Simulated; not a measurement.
**Ba2B: a trial structure relaxed**

Aim: relax Ba2B from this start, random cell with space group P-42_1m (No. 113), and see where it ends.

Method: DFT PBE, scalar-relativistic, plane waves, PAW.

## Step 1: The starting structure

The structure is tetragonal, space group P-42_1m (No. 113). Conventional cell: a = 5.927 Å, b = 5.927 Å, c = 5.493 Å, α = 90.00°, β = 90.00°, γ = 90.00°. Ba (site symmetry m) is surrounded by 1 B at 2.14 Å. B (site symmetry 2mm) is surrounded by 2 Ba at 2.14 Å.

As a file:

```
Ba B
1.0
     5.92678    0.00000    0.00000
     0.00000    5.92678    0.00000
     0.00000    0.00000    5.49284
Ba B
4 2
Direct
  0.25000 0.25000 0.33333
  0.75000 0.75000 0.33333
  0.75000 0.25000 0.66667
  0.25000 0.75000 0.66667
  0.00000 0.50000 0.25000
  0.50000 0.00000 0.75000
```

This is candidate A: random cell with space group P-42_1m (No. 113).

## Step 2: Coarse relaxation (candidate A)

Input file input.yaml:

```yaml
crystal:
  lattice:
    - [5.9267788229, 0.0, 0.0]
    - [0.0, 5.9267788229, 0.0]
    - [0.0, 0.0, 5.4928401919]
  atoms:
    - { symbol: Ba, position: [0.25, 0.25, 0.3333333333] }
    - { symbol: Ba, position: [0.75, 0.75, 0.3333333333] }
    - { symbol: Ba, position: [0.75, 0.25, 0.6666666667] }
    - { symbol: Ba, position: [0.25, 0.75, 0.6666666667] }
    - { symbol: B, position: [0.0, 0.5, 0.25] }
    - { symbol: B, position: [0.5, 0.0, 0.75] }
basis:
  ecutwfc: 420
kpoints:
  mp_grid: { grid: [4, 4, 4] }
hamiltonian:
  xc: pbe
scf:
  occupations: { method: gaussian, width: 0.1 }
  lower_state_search: "off"
output:
  forces: true
  stress: true
  eigenvalues: true
relax:
  adjacent_minimum: "off"
  f_tol: 0.04
  max_steps: 70
  cell: { stress_tol: 0.4 }
```

The run is started by

```bash
$ dft run input.yaml --threads 1 --pin off --max-ram 2560MiB --backend cpu --events-out ev --progress --plain --runs-dir out
```

The program printed:

```text
Warning: RAYON_NUM_THREADS=1 ignored (pool sized by the plan → 1); use --threads N
Engine: dft, x86_64-unknown-linux-gnu
Pseudopotentials: kind: paw
Pseudopotential: Ba, paw, valence charge 10, recommended cutoff 420 eV (normal), Ba.paw
Pseudopotential: B, paw, valence charge 3, recommended cutoff 420 eV (normal), B.paw
Functional definition: PBE
  parameter kappa = 0.804
  parameter beta = 0.06672455060314922
  exchange = pbe_x(kappa = kappa, mu = beta*pi^2/3)
  correlation = pbe_c(beta = beta)
Crystal: 6 atoms, lattice volume = 192.945 Å³
Basis set: ecut = 420 eV, 3739 PW (Γ), exchange–correlation on 80×80×80 points (8 copies of the dense FFT grid, shifted against one another)
Bands: 29, of which v1, the nominal top of the filled ones, is band 23 counted from 1 (22 counted from 0)
Symmetry: 8 space group operations
Space group: P-421m (ITA 113), of the structure as read, at distance tolerance 5.8e-5 Å
k-points: 18 of 64 (time reversal used)
Non-local potential: Ba, projectors of the file, l = 0: 3, l = 1: 2, l = 2: 2, l = 3: 2
Non-local potential: B, projectors of the file, l = 0: 2, l = 1: 2, l = 2: 1
PAW form: soft (Blöchl's): semilocal exchange-correlation on the pseudo side does not see the compensation charge
PAW one-centre angular grid: Ba, 194 points (default); XC on 64 Gauss nodes
PAW one-centre angular grid: B, 110 points (default); XC on 64 Gauss nodes
Initial density: superposition of atomic densities (neutral atoms: chi_scale 0, normalization atom), corrected by the library's trained network
Initial wavefunctions: pseudopotential atomic-orbital guess
Functional: x = pbe(κ = 0.804, μ = 0.2195149727645171), c = pbe(β = 0.06672455060314922)
SCF iter   1: F=—  HF=-24100.388443 eV  |F-HF|=—  |Δ(HF+E_count)|=         —  Δρ=1.01e-2  dr2=1.92e-1  ethr=1.77e-3  ⟨swp⟩=9.2  Hψ=3153  notcnv=0
preconditioner: auto → Kerker (q_TF=auto, 2.148 Å⁻¹)  [metal: Δε(μ)=0.063 eV  Ē_g=10.343 eV  σ=0.100 eV  W_gap=0.33  n_scr=30 (ndim 8)  ℏωp=16.5 eV  f_vac=0.000  D(μ)=5.21/eV (n_scr^D=30)]
SCF iter   2: F=—  HF=-24100.375316 eV  |F-HF|=—  |Δ(HF+E_count)|=   1.31e-2  Δρ=5.94e-3  dr2=8.04e-2  ethr=4.18e-4  ⟨swp⟩=1.3  Hψ=677  notcnv=0  defer=2
SCF iter   3: F=—  HF=-24100.366450 eV  |F-HF|=—  |Δ(HF+E_count)|=   8.87e-3  Δρ=8.71e-4  dr2=2.32e-3  ethr=1.75e-4  ⟨swp⟩=2.2  Hψ=843  notcnv=0  defer=2
SCF iter   4: F=—  HF=-24100.366792 eV  |F-HF|=—  |Δ(HF+E_count)|=   3.42e-4  Δρ=2.17e-4  dr2=1.93e-4  ethr=5.05e-6  ⟨swp⟩=2.9  Hψ=877  notcnv=0  defer=2
SCF iter   5: F=—  HF=-24100.366824 eV  |F-HF|=—  |Δ(HF+E_count)|=   3.19e-5  Δρ=6.89e-5  dr2=1.96e-5  ethr=4.20e-7  ⟨swp⟩=3.0  Hψ=930  notcnv=0  defer=2
SCF iter   6: F=—  HF=-24100.366797 eV  |F-HF|=—  |Δ(HF+E_count)|=   2.62e-5  Δρ=2.05e-5  dr2=1.99e-6  ethr=4.27e-8  ⟨swp⟩=3.0  Hψ=914  notcnv=0  defer=3
SCF iter   7: F=—  HF=-24100.366798 eV  |F-HF|=—  |Δ(HF+E_count)|=   1.86e-7  Δρ=8.59e-6  dr2=3.03e-7  ethr=4.33e-9  ⟨swp⟩=2.1  Hψ=677  notcnv=0  defer=3
SCF iter   8: F=-24100.366798 eV  HF=-24100.366798 eV  |F-HF|=4.88e-9  |Δ(HF+E_count)|=   8.86e-9  Δρ=1.78e-6  dr2=8.11e-9  ethr=2.17e-10  ⟨swp⟩=10.4  Hψ=2727  notcnv=0
SCF 1 converged in 8 iterations: F = -24100.366798 eV  dr2 = 8.11e-9
relax step   1: F+E_penalty+E_count = -24100.36679752 eV  Δ(F+E_penalty+E_count) = +0.000e0 eV  max|allowed force component| = 2.891e0 eV/Å  Δτ_max = 0.0000 Å  P = +11.735 GPa  Ω = 192.945 Å³  (8 SCF iters, dr2 threshold 1.00e-7 eV, accepted)
Crystal: 6 atoms, lattice volume = 204.258 Å³
Basis set: ecut = 420 eV, 3959 PW (Γ), exchange–correlation on 80×80×80 points (8 copies of the dense FFT grid, shifted against one another)
Initial density: handed on by an earlier stage of this run
Initial wavefunctions: those handed on with the density
SCF iter   1: F=—  HF=-24104.126973 eV  |F-HF|=—  |Δ(HF+E_count)|=         —  Δρ=2.06e-2  dr2=2.23e0  ethr=3.10e-3  ⟨swp⟩=7.9  Hψ=2941  notcnv=0
preconditioner: auto → Kerker (q_TF=auto, 2.128 Å⁻¹)  [metal: Δε(μ)=0.072 eV  Ē_g=10.199 eV  σ=0.100 eV  W_gap=0.37  n_scr=30 (ndim 8)  ℏωp=16.0 eV  f_vac=0.000  D(μ)=4.78/eV (n_scr^D=26)]
SCF iter   2: F=—  HF=-24103.667373 eV  |F-HF|=—  |Δ(HF+E_count)|=   4.60e-1  Δρ=8.32e-3  dr2=4.28e-1  ethr=3.10e-3  ⟨swp⟩=2.9  Hψ=904  notcnv=0  defer=8
SCF iter   3: F=—  HF=-24103.569701 eV  |F-HF|=—  |Δ(HF+E_count)|=   9.77e-2  Δρ=2.60e-3  dr2=5.74e-2  ethr=9.31e-4  ⟨swp⟩=2.6  Hψ=741  notcnv=0  defer=14
SCF iter   4: F=—  HF=-24103.557524 eV  |F-HF|=—  |Δ(HF+E_count)|=   1.22e-2  Δρ=7.51e-4  dr2=2.59e-3  ethr=1.25e-4  ⟨swp⟩=2.7  Hψ=925  notcnv=0  defer=14
SCF iter   5: F=—  HF=-24103.557324 eV  |F-HF|=—  |Δ(HF+E_count)|=   1.99e-4  Δρ=3.10e-4  dr2=5.72e-4  ethr=5.63e-6  ⟨swp⟩=2.2  Hψ=905  notcnv=0  defer=14
SCF iter   6: F=—  HF=-24103.557283 eV  |F-HF|=—  |Δ(HF+E_count)|=   4.13e-5  Δρ=7.28e-5  dr2=2.40e-5  ethr=1.24e-6  ⟨swp⟩=2.1  Hψ=680  notcnv=0  defer=15
SCF iter   7: F=—  HF=-24103.557295 eV  |F-HF|=—  |Δ(HF+E_count)|=   1.22e-5  Δρ=2.09e-5  dr2=2.03e-6  ethr=5.22e-8  ⟨swp⟩=2.2  Hψ=896  notcnv=0  defer=15
SCF iter   8: F=-24103.557296 eV  HF=-24103.557296 eV  |F-HF|=4.16e-8  |Δ(HF+E_count)|=   4.56e-7  Δρ=7.73e-6  dr2=3.06e-7  ethr=1.30e-9  ⟨swp⟩=12.2  Hψ=3177  notcnv=0
SCF 2 converged in 8 iterations: F = -24103.557296 eV  dr2 = 3.06e-7
relax step   2: F+E_penalty+E_count = -24103.55729574 eV  Δ(F+E_penalty+E_count) = -3.190e0 eV  max|allowed force component| = 1.193e0 eV/Å  Δτ_max = 0.1943 Å  P = +5.307 GPa  Ω = 204.258 Å³  energy of the carried Pulay correction = -1.525e-3 eV  (8 SCF iters, dr2 threshold 6.00e-7 eV, accepted)
Crystal: 6 atoms, lattice volume = 212.904 Å³
Basis set: ecut = 420 eV, 4135 PW (Γ), exchange–correlation on 80×80×80 points (8 copies of the dense FFT grid, shifted against one another)
iter 1 solved again at ethr=1.90e-3 eV; its pass at ethr=3.10e-3 eV (dr2=8.75e-1 eV) is discarded
SCF iter   1: F=—  HF=-24105.213030 eV  |F-HF|=—  |Δ(HF+E_count)|=         —  Δρ=1.14e-2  dr2=8.93e-1  ethr=1.90e-3  ⟨swp⟩=1.0  Hψ=3782  notcnv=0
preconditioner: auto → Kerker (q_TF=auto, 2.113 Å⁻¹)  [metal: Δε(μ)=0.030 eV  Ē_g=10.106 eV  σ=0.100 eV  W_gap=0.17  n_scr=30 (ndim 8)  ℏωp=15.7 eV  f_vac=0.000  D(μ)=8.36/eV (n_scr^D=72)]
SCF iter   2: F=—  HF=-24105.060901 eV  |F-HF|=—  |Δ(HF+E_count)|=   1.52e-1  Δρ=6.82e-3  dr2=3.83e-1  ethr=1.90e-3  ⟨swp⟩=1.8  Hψ=551  notcnv=0
SCF iter   3: F=—  HF=-24104.960262 eV  |F-HF|=—  |Δ(HF+E_count)|=   1.01e-1  Δρ=1.54e-3  dr2=9.25e-3  ethr=8.32e-4  ⟨swp⟩=3.1  Hψ=1111  notcnv=0
SCF iter   4: F=—  HF=-24104.958977 eV  |F-HF|=—  |Δ(HF+E_count)|=   1.28e-3  Δρ=4.59e-4  dr2=2.09e-3  ethr=2.01e-5  ⟨swp⟩=2.0  Hψ=921  notcnv=0
SCF iter   5: F=—  HF=-24104.958646 eV  |F-HF|=—  |Δ(HF+E_count)|=   3.31e-4  Δρ=1.46e-4  dr2=8.43e-5  ethr=4.54e-6  ⟨swp⟩=3.0  Hψ=908  notcnv=0
SCF iter   6: F=—  HF=-24104.958708 eV  |F-HF|=—  |Δ(HF+E_count)|=   6.17e-5  Δρ=3.74e-5  dr2=5.64e-6  ethr=1.83e-7  ⟨swp⟩=2.1  Hψ=898  notcnv=0
SCF iter   7: F=—  HF=-24104.958709 eV  |F-HF|=—  |Δ(HF+E_count)|=   1.84e-6  Δρ=1.17e-5  dr2=6.28e-7  ethr=1.30e-9  ⟨swp⟩=11.1  Hψ=3750  notcnv=0
SCF iter   8: F=-24104.958709 eV  HF=-24104.958709 eV  |F-HF|=3.98e-9  |Δ(HF+E_count)|=   1.24e-7  Δρ=3.28e-6  dr2=5.19e-8  ethr=1.30e-9  ⟨swp⟩=5.2  Hψ=2043  notcnv=0
SCF 3 converged in 8 iterations: F = -24104.958709 eV  dr2 = 5.19e-8
relax step   3: F+E_penalty+E_count = -24104.95870950 eV  Δ(F+E_penalty+E_count) = -1.401e0 eV  max|allowed force component| = 6.981e-1 eV/Å  Δτ_max = 0.1941 Å  P = +2.801 GPa  Ω = 212.904 Å³  energy of the carried Pulay correction = -2.633e-3 eV  (8 SCF iters, dr2 threshold 6.00e-7 eV, accepted)
[... 12 lines left out ...]
relax step   4: F+E_penalty+E_count = -24105.88611339 eV  Δ(F+E_penalty+E_count) = -9.274e-1 eV  max|allowed force component| = 2.798e-1 eV/Å  Δτ_max = 0.1855 Å  P = +1.217 GPa  Ω = 224.645 Å³  energy of the carried Pulay correction = -4.065e-3 eV  (7 SCF iters, dr2 threshold 6.00e-7 eV, accepted)
[... 13 lines left out ...]
relax step   5: F+E_penalty+E_count = -24106.17172138 eV  Δ(F+E_penalty+E_count) = -2.856e-1 eV  max|allowed force component| = 1.079e-1 eV/Å  Δτ_max = 0.0777 Å  P = +0.574 GPa  Ω = 232.029 Å³  energy of the carried Pulay correction = -4.926e-3 eV  (8 SCF iters, dr2 threshold 6.00e-7 eV, accepted)
[... 12 lines left out ...]
relax step   6: F+E_penalty+E_count = -24106.23447383 eV  Δ(F+E_penalty+E_count) = -6.275e-2 eV  max|allowed force component| = 3.088e-2 eV/Å  Δτ_max = 0.0411 Å  P = +0.156 GPa  Ω = 236.933 Å³  energy of the carried Pulay correction = -5.481e-3 eV  (7 SCF iters, dr2 threshold 6.00e-7 eV, accepted)
[... 12 lines left out ...]
relax step   7: F+E_penalty+E_count = -24106.28514038 eV  Δ(F+E_penalty+E_count) = -5.067e-2 eV  max|allowed force component| = 3.078e-2 eV/Å  Δτ_max = 0.0000 Å  P = +0.376 GPa  Ω = 236.933 Å³  stress off target by 5.33e-1 GPa  SCF on the basis re-selected at this cell (its energy is not comparable with the rows above)  (6 SCF iters)
[... 12 lines left out ...]
relax step   8: F+E_penalty+E_count = -24106.30122509 eV  Δ(F+E_penalty+E_count) = -1.608e-2 eV  max|allowed force component| = 8.598e-3 eV/Å  Δτ_max = 0.0236 Å  P = +0.100 GPa  Ω = 241.813 Å³  energy of the carried Pulay correction = -5.118e-4 eV  (6 SCF iters, dr2 threshold 6.00e-7 eV, accepted)
Basis set: ecut = 420 eV, 4711 PW (Γ), exchange–correlation on 100×100×64 points (8 copies of the dense FFT grid, shifted against one another)
iter 1 solved again at ethr=2.27e-7 eV; its pass at ethr=3.10e-3 eV (dr2=1.04e-4 eV) is discarded
SCF iter   1: F=—  HF=-24106.301946 eV  |F-HF|=—  |Δ(HF+E_count)|=         —  Δρ=2.05e-5  dr2=4.97e-7  ethr=2.27e-7  ⟨swp⟩=3.3  Hψ=4411  notcnv=0
preconditioner: auto → Kerker (q_TF=auto, 2.069 Å⁻¹)  [metal: Δε(μ)=0.047 eV  Ē_g=9.867 eV  σ=0.100 eV  W_gap=0.25  n_scr=38 (ndim 8)  ℏωp=14.7 eV  f_vac=0.000  D(μ)=11.20/eV (n_scr^D=96)]
SCF iter   2: F=—  HF=-24106.301810 eV  |F-HF|=—  |Δ(HF+E_count)|=   1.36e-4  Δρ=1.11e-5  dr2=1.36e-7  ethr=1.08e-9  ⟨swp⟩=2.2  Hψ=950  notcnv=0
SCF iter   3: F=—  HF=-24106.301811 eV  |F-HF|=—  |Δ(HF+E_count)|=   6.94e-7  Δρ=2.34e-6  dr2=3.06e-8  ethr=2.96e-10  ⟨swp⟩=3.0  Hψ=946  notcnv=0
iter 4 did not close the SCF: its close was put off for the readings that it lacked (scf_convergence_deferred on its scf_iter line)
SCF iter   4: F=-24106.301811 eV  HF=-24106.301811 eV  |F-HF|=3.49e-10  |Δ(HF+E_count)|=   1.14e-8  Δρ=5.98e-7  dr2=1.98e-9  ethr=6.65e-11  ⟨swp⟩=2.2  Hψ=663  notcnv=0
iter 5 did not close the SCF: its close was put off for the readings that it lacked (scf_convergence_deferred on its scf_iter line)
SCF iter   5: F=-24106.301811 eV  HF=-24106.301811 eV  |F-HF|=3.27e-11  |Δ(HF+E_count)|=  7.09e-10  Δρ=1.20e-7  dr2=6.12e-11  ethr=4.30e-12  ⟨swp⟩=2.4  Hψ=848  notcnv=0
SCF iter   6: F=-24106.301811 eV  HF=-24106.301811 eV  |F-HF|=1.09e-11  |Δ(HF+E_count)|=  4.37e-11  Δρ=2.92e-8  dr2=5.08e-12  ethr=1.00e-12  ⟨swp⟩=3.2  Hψ=1699  notcnv=0
SCF 9 converged in 6 iterations: F = -24106.301811 eV  dr2 = 5.08e-12
relax step   9: F+E_penalty+E_count = -24106.30181087 eV  Δ(F+E_penalty+E_count) = -5.858e-4 eV  max|allowed force component| = 8.673e-3 eV/Å  Δτ_max = 0.0000 Å  P = +0.101 GPa  Ω = 241.813 Å³  stress off target by 1.10e-1 GPa  SCF on the basis re-selected at this cell (its energy is not comparable with the rows above)  (6 SCF iters)
basis re-selected at this cell: Δ(F+E_penalty+E_count) = -5.858e-4 eV, ΔP = +0.000 GPa vs the last step (what re-selecting the basis moved, of the pressure what is left beyond the Pulay correction that the steps carried, after the strain that the cell walked since its last selection, with what the two solves' SCF thresholds leave and, on support functions, any second-order correction that the steps lacked; it is no measure of the basis error at this ecutwfc). The dense FFT grid was sized anew with the basis: this SCF ran on 50×50×32 points, the steps before it on 48×48×32, so part of this shift can come from that change (see relax.cell in the input reference). This SCF's stress stands 1.10e-1 GPa from its target on what of the cell is left free (relax.cell.stress_tol is 4.00e-1 GPa) and its largest allowed force component is 8.67e-3 eV/Å (relax.f_tol is 4.00e-2 eV/Å): within both
SCF converged after 6 iterations
Free energy (F): -24106.301811 eV
Harris-Foulkes:  -24106.301811 eV  (|F-HF|=1.09e-11)
Internal energy: -24106.245811 eV  (E = F + TS)
E sigma→0 (E₀):  -24106.273811 eV
Entropy (-TS):   -0.056000 eV (-9.333 meV/atom)
Fermi energy:    6.561772 eV
--- Per-component energies (eV) ---
  E_band       = -271.684685
  E_kinetic    = 752.351412
  E_local      = -1483.698481  (includes V_loc(G=0)·N_el)
  E_nonlocal   = 256.458964
  E_hartree    = 480.130051
  E_xc         = -728.786296
  E_vxc        = -608.712797  (∫ρ·V_xc dr)
  E_paw        = -21060.464117  (= ΣΔE_a)
  E_vpaw       = -148.343883  (= ΣTr[D̂ρ^β])
  E_aug_tail   = -0.000010  (compensation charges beyond the density's cutoff)
  E_ewald      = -2322.237335
  E_smearing   = -0.056000  (= −TS)
  E_closure    = 0.000000  (closes the sum)
  Σ components = -24106.301811   (vs F -24106.301811, Δ=0.00e0)
--- Forces (eV/Å), atoms counted from 1 ---
  atom   1  Ba    -0.00867318     0.00867318    -0.00201323
  atom   2  Ba     0.00867318    -0.00867318    -0.00201323
  atom   3  Ba    -0.00867318    -0.00867318     0.00201323
  atom   4  Ba     0.00867318     0.00867318     0.00201323
  atom   5  B      0.00000000    -0.00000000     0.00060282
  atom   6  B      0.00000000    -0.00000000    -0.00060282
  max |Σ_I F_I| component: 1.75e-18 eV/Å
--- Stress (GPa, compression-positive) ---
        0.110210      -0.000000       0.000000
       -0.000000       0.110210      -0.000000
        0.000000      -0.000000       0.081772
  P = ⅓ Tr σ = 0.1007 GPa (1.007 kbar)
--- Band table (eV; the first three rows and the last of 18) ---
  k-point 0: bands = ["-21.6054", "-21.5311", "-21.5227", "-21.5227", "-7.2798", "-7.1437", "-7.0098", "-7.0098", "-6.8616", "-6.7588", "-6.7196", "-6.6440", "-6.6440", "-6.5957", "-6.4409", "-6.4409", "0.9200", "1.9610", "5.0343", "5.0343", "5.3702", "5.6840", "6.5531", "6.5531", "6.9563", "7.2237", "7.4265", "8.2948", "8.9378"]
  k-point 1: bands = ["-21.5904", "-21.5378", "-21.5186", "-21.5186", "-7.2094", "-7.0760", "-6.9750", "-6.9750", "-6.9150", "-6.8376", "-6.7752", "-6.7377", "-6.7377", "-6.7365", "-6.4635", "-6.4635", "1.2260", "1.9370", "5.0694", "5.6361", "5.6361", "6.4239", "6.5270", "6.5270", "6.7615", "7.1140", "7.2371", "7.5839", "7.8345"]
  k-point 2: bands = ["-21.5601", "-21.5598", "-21.5146", "-21.5146", "-7.0562", "-7.0557", "-6.9479", "-6.9479", "-6.9203", "-6.9188", "-6.8895", "-6.8883", "-6.8136", "-6.8136", "-6.4928", "-6.4928", "1.6740", "1.6751", "5.7801", "5.7848", "6.1154", "6.1154", "6.7421", "6.7421", "7.0534", "7.0562", "7.1090", "7.1115", "7.4391"]
  k-point 17: bands = ["-21.5582", "-21.5582", "-21.5163", "-21.5163", "-7.2047", "-7.2047", "-7.1277", "-7.1277", "-6.8644", "-6.8644", "-6.7190", "-6.7190", "-6.6815", "-6.6815", "-6.4907", "-6.4907", "1.6044", "1.6044", "5.5136", "5.5136", "6.2308", "6.2308", "6.5351", "6.5351", "7.4469", "7.4469", "7.6572", "7.6572", "7.7868"]
--- Relaxed structure (7 steps of the walk, 7 accepted, 2 SCFs on fresh bases) ---
  F+E_penalty+E_count = -24106.30181087 eV   max|allowed force component| = 8.673e-3 eV/Å   (the final SCF, on the basis selected at the relaxed cell)
  cell:  # Å, volume = 241.8129 Å³
    - [7.182797911711882, 4.740880183641264e-33, 0.0]
    - [4.740880183641264e-33, 7.182797911711882, -1.97536674318386e-34]
    - [0.0, -1.8307370942845091e-34, 4.686970714250917]
  atoms:
    - { symbol: Ba, position: [0.3118388584416216, 0.1881611415583784, 0.2502786912433649] }
    - { symbol: Ba, position: [0.6881611415583783, 0.8118388584416217, 0.2502786912433649] }
    - { symbol: Ba, position: [0.8118388584416217, 0.3118388584416216, 0.749721308756635] }
    - { symbol: Ba, position: [0.1881611415583784, 0.6881611415583783, 0.7497213087566349] }
    - { symbol: B, position: [-1.0732056881677245e-18, 0.5, 0.2496279839620912] }
    - { symbol: B, position: [0.5, 9.756415346979695e-20, 0.7503720160379087] }
```

Wall time 53 s (1 thread of Intel Xeon 6975P-C (Granite Rapids), shared host); peak memory 0.5 GiB.

Relaxation path:

```
step  E - E(step 1) (eV/cell)  largest force component (eV/Å)  pressure (GPa)  volume (Å³)
   1                   0.0000                          2.8912           11.74       192.95
   2                  -3.1905                          1.1928            5.31       204.26
   3                  -4.5919                          0.6981            2.80       212.90
   4                  -5.5193                          0.2798            1.22       224.64
   5                  -5.8049                          0.1079            0.57       232.03
   6                  -5.8677                          0.0309            0.16       236.93
   7                  -5.9183                          0.0308            0.38       236.93
   8                  -5.9344                          0.0086            0.10       241.81
   9                  -5.9350                          0.0087            0.10       241.81
```

Step 1 is the start. Steps 7, 9 each repeat the geometry before them on a plane-wave basis chosen anew, so the energy can jump there without any move.

|  | before | after | change |
| --- | --- | --- | --- |
| a (Å) | 5.927 | 7.183 | +21.2 % |
| b (Å) | 5.927 | 7.183 | +21.2 % |
| c (Å) | 5.493 | 4.687 | -14.7 % |
| volume (Å³/atom) | 32.16 | 40.30 | +25.3 % |
| shortest distance (Å) | 2.145 | 3.024 | +41.0 % |
| space group (0.01 Å) | P-42_1m | P4_2/mnm | changed |

Forces and stress were held to the start's 8 operations: a distortion of lower symmetry was not tested.

[end of part 1 of 2]
